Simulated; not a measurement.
Working through energies of removing a hydrogen of CH₅BOSi, SMILES O=CB[SiH3]

Computed with the DFT code, driven from Python.

Run as a notebook:

```python
import dft as az

params = {
    "basis": "6-31G*",
    "xc": "b3lyp",
}
```

```python
def single_point(molecule, charge=0, unpaired=0):
    calc = (
        molecule.calculation()
        .basis(gaussian=params["basis"])
        .functional(params["xc"])
    )
    if charge:
        calc = calc.charge(charge)
    if unpaired:
        calc = calc.spin("collinear", total=unpaired)
    return calc.run(threads=1, backend="cpu").report["free_energy_ev"]
```

```python
def without(molecule, index):
    rest = az.Crystal.molecule()
    for i, site in enumerate(molecule.cartesian_sites):
        if i != index:
            rest = rest.atom(site.symbol, site.position_ang)
    return rest

ch5bosi = (
    az.Crystal.molecule()
    .atom("O", (0.318, 1.8186, -2.0294))
    .atom("C", (0.3478, 0.8156, -1.4188))
    .atom("B", (-0.3002, 0.7123, -0.0019))
    .atom("Si", (-0.0657, -0.939, 1.0045))
    .atom("H", (0.8571, -0.042, -1.877))
    .atom("H", (-0.8163, 1.6556, 0.4923))
    .atom("H", (-0.7749, -2.0213, 0.2565))
    .atom("H", (1.315, -1.274, 1.2006))
    .atom("H", (-0.7924, -0.7721, 2.3561))
)
```

```python
whole = single_point(ch5bosi, 0)
hydrogen = single_point(az.Crystal.molecule().atom("H", (0, 0, 0)), 0, 1)
print(f"E(molecule) = {whole:.5f} eV, E(H) = {hydrogen:.5f} eV")
for index in [4, 5, 8]:
    radical = single_point(without(ch5bosi, index), 0, 1)
    print(f"H{index}: homolysis {96.485332 * (radical + hydrogen - whole):.1f} kJ/mol")
    anion = single_point(without(ch5bosi, index), -1)
    print(f"H{index}: loss of a proton {96.485332 * (anion - whole):.1f} kJ/mol")
```

    E(molecule) = -11717.29879 eV, E(H) = -13.61312 eV
    H4: homolysis 350.2 kJ/mol
    H4: loss of a proton 1591.6 kJ/mol
    H5: homolysis 453.1 kJ/mol
    H5: loss of a proton 1739.0 kJ/mol
    H8: homolysis 387.3 kJ/mol
    H8: loss of a proton 1617.3 kJ/mol

What to keep in mind:
- Total energies depend on the basis set; only differences at equal settings carry meaning.
- The geometry is a force-field or estimated start, not a minimum of this method, and the basis set is short of its limit. All parts are taken at fixed geometry, without zero-point energy.
- b3lyp holds the VWN-RPA fit, as in Gaussian; the form of ORCA and Turbomole is b3lyp5.
- Anions want diffuse functions, which this basis lacks.
- It ran for 40 s on 1 thread of Arm Neoverse V1, with other jobs on the host, peak memory 0.23 GiB.

(Lines on the test bed's own set-up are left out of the output.)
